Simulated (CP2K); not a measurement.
## AlBAs$_{2}$: one setting at a time in CP2K

Simulated with CP2K 2026.2. This is a test of settings. The cell was built from a prototype and was relaxed with r2SCAN in plane waves (unnamed code). It may be hypothetical. All runs are without spin polarisation.

It is trigonal, R3m (No. 160); a = 3.694 Å, c = 18.573 Å in the conventional setting, 18.29 Å³ an atom. Around B lie 4 As at 2.07–2.23 Å; around Al lie 4 As at 2.35–2.46 Å; around As lie 3 B at 2.23 Å and 1 Al at 2.46 Å; around As lie 1 B at 2.07 Å and 3 Al at 2.35 Å.

The base run uses PBE in the SZV-MOLOPT-SR basis.

```
&GLOBAL
 PROJECT run
 RUN_TYPE ENERGY_FORCE
 PRINT_LEVEL LOW
&END GLOBAL
&FORCE_EVAL
 METHOD QS
 STRESS_TENSOR ANALYTICAL
 &DFT
  BASIS_SET_FILE_NAME BASIS_MOLOPT
  POTENTIAL_FILE_NAME GTH_POTENTIALS
  &QS
   EXTRAPOLATION USE_GUESS
  &END QS
  &MGRID
   CUTOFF 350
   REL_CUTOFF 50
  &END MGRID
  &XC
   &XC_FUNCTIONAL PBE
   &END XC_FUNCTIONAL
  &END XC
  &KPOINTS
   SCHEME MONKHORST-PACK 5 5 5
   SYMMETRY F
   FULL_GRID F
  &END KPOINTS
  &SCF
   ADDED_MOS 10
   EPS_SCF 1e-6
   MAX_SCF 80
   &DIAGONALIZATION
   &END DIAGONALIZATION
   &MIXING
    METHOD BROYDEN_MIXING
    ALPHA 0.3
   &END MIXING
   &SMEAR
    METHOD FERMI_DIRAC
    ELECTRONIC_TEMPERATURE [K] 232
   &END SMEAR
   &PRINT
    &ITERATION_INFO
    &END ITERATION_INFO
   &END PRINT
  &END SCF
  &PRINT
   &BAND_STRUCTURE
    FILE_NAME bands.bs
    ADDED_MOS 6
    &KPOINT_SET
     UNITS B_VECTOR
     SPECIAL_POINT 0.00000000 0.00000000 0.00000000
     NPOINTS 0
    &END KPOINT_SET
    &KPOINT_SET
     UNITS B_VECTOR
     SPECIAL_POINT -0.50000000 -0.50000000 -0.50000000
     NPOINTS 0
    &END KPOINT_SET
    &KPOINT_SET
     UNITS B_VECTOR
     SPECIAL_POINT -0.50000000 -0.18644922 -0.81355078
     NPOINTS 0
    &END KPOINT_SET
    &KPOINT_SET
     UNITS B_VECTOR
     SPECIAL_POINT -0.18644922 0.18644922 -0.50000000
     NPOINTS 0
    &END KPOINT_SET
    &KPOINT_SET
     UNITS B_VECTOR
     SPECIAL_POINT 0.00000000 0.00000000 -0.50000000
     NPOINTS 0
    &END KPOINT_SET
    &KPOINT_SET
     UNITS B_VECTOR
     SPECIAL_POINT 0.00000000 0.34322461 -0.34322461
     NPOINTS 0
    &END KPOINT_SET
    &KPOINT_SET
     UNITS B_VECTOR
     SPECIAL_POINT -0.34322461 0.00000000 -0.65677539
     NPOINTS 0
    &END KPOINT_SET
    &KPOINT_SET
     UNITS B_VECTOR
     SPECIAL_POINT -0.50000000 0.00000000 -0.50000000
     NPOINTS 0
    &END KPOINT_SET
    &KPOINT_SET
     UNITS B_VECTOR
     SPECIAL_POINT 0.13281200 -0.44531200 -0.44531200
     NPOINTS 0
    &END KPOINT_SET
   &END BAND_STRUCTURE
  &END PRINT
 &END DFT
 &SUBSYS
  &CELL
   A 6.54811158 0.00000000 0.00000000
   B 5.50596448 3.54430818 0.00000000
   C 5.50596448 1.61894075 3.15295913
  &END CELL
  &COORD
   SCALED
   B 0.99785694 -0.00214306 -0.00214306
   Al 0.49929459 0.49929459 0.49929459
   As 0.36669433 0.36669433 0.36669433
   As 0.88615415 0.88615415 0.88615415
  &END COORD
  &KIND B
   BASIS_SET SZV-MOLOPT-SR-GTH
   POTENTIAL GTH-PBE
  &END KIND
  &KIND Al
   BASIS_SET SZV-MOLOPT-SR-GTH
   POTENTIAL GTH-PBE
  &END KIND
  &KIND As
   BASIS_SET SZV-MOLOPT-SR-GTH
   POTENTIAL GTH-PBE
  &END KIND
 &END SUBSYS
 &PRINT
  &STRESS_TENSOR
  &END STRESS_TENSOR
  &FORCES
  &END FORCES
 &END PRINT
&END FORCE_EVAL
```

Command: `cp2k.psmp -i run.inp`. It took 8.5 s on 2 threads of Arm Neoverse V2, on a shared host, peak memory 0.37 GiB.

It converged with a gap of 1.51 eV and a pressure of 6.20 GPa (positive in compression). Pressures on CP2K's grid carry noise of some tenths of a GPa.

Each further run moved one setting: XC_FUNCTIONAL (functional, with the PBE potentials kept); ELECTRONIC_TEMPERATURE (smearing temperature in K); ALPHA (mixing weight); EPS_SCF (SCF threshold). Changes are from the base run, which isn't itself converged in every setting; energies of another Hamiltonian, functional, basis or charge aren't compared, and those at a high electronic temperature are mostly its entropy term. CP2K's gap is over the listed points.

| setting | how it ended | gap change (eV) | energy change (meV/atom) | pressure change (GPa) | time (s) |
| --- | --- | --- | --- | --- | --- |
| XC_FUNCTIONAL = BP | converged | -0.01 | – | 0.79 | 8.2 |
| ELECTRONIC_TEMPERATURE = 50 | converged | 0.00 | 0.0 | 0.00 | 8.3 |
| ALPHA = 0.6 | converged | 0.00 | 0.0 | 0.00 | 7 |
| EPS_SCF = 1e-4 | converged | 0.00 | 0.0 | 0.00 | 6 |
| XC_FUNCTIONAL = PADE | converged | 0.01 | – | -1.41 | 7.4 |
| ALPHA = 1.5 (poor on purpose) | converged | 0.00 | 0.0 | 0.00 | 9 |

ELECTRONIC_TEMPERATURE = 50 changes nothing that matters here. ALPHA = 0.6 changes nothing that matters here. EPS_SCF = 1e-4 changes nothing that matters here. ALPHA = 1.5 changes nothing that matters here.

Spin-orbit coupling is left out.
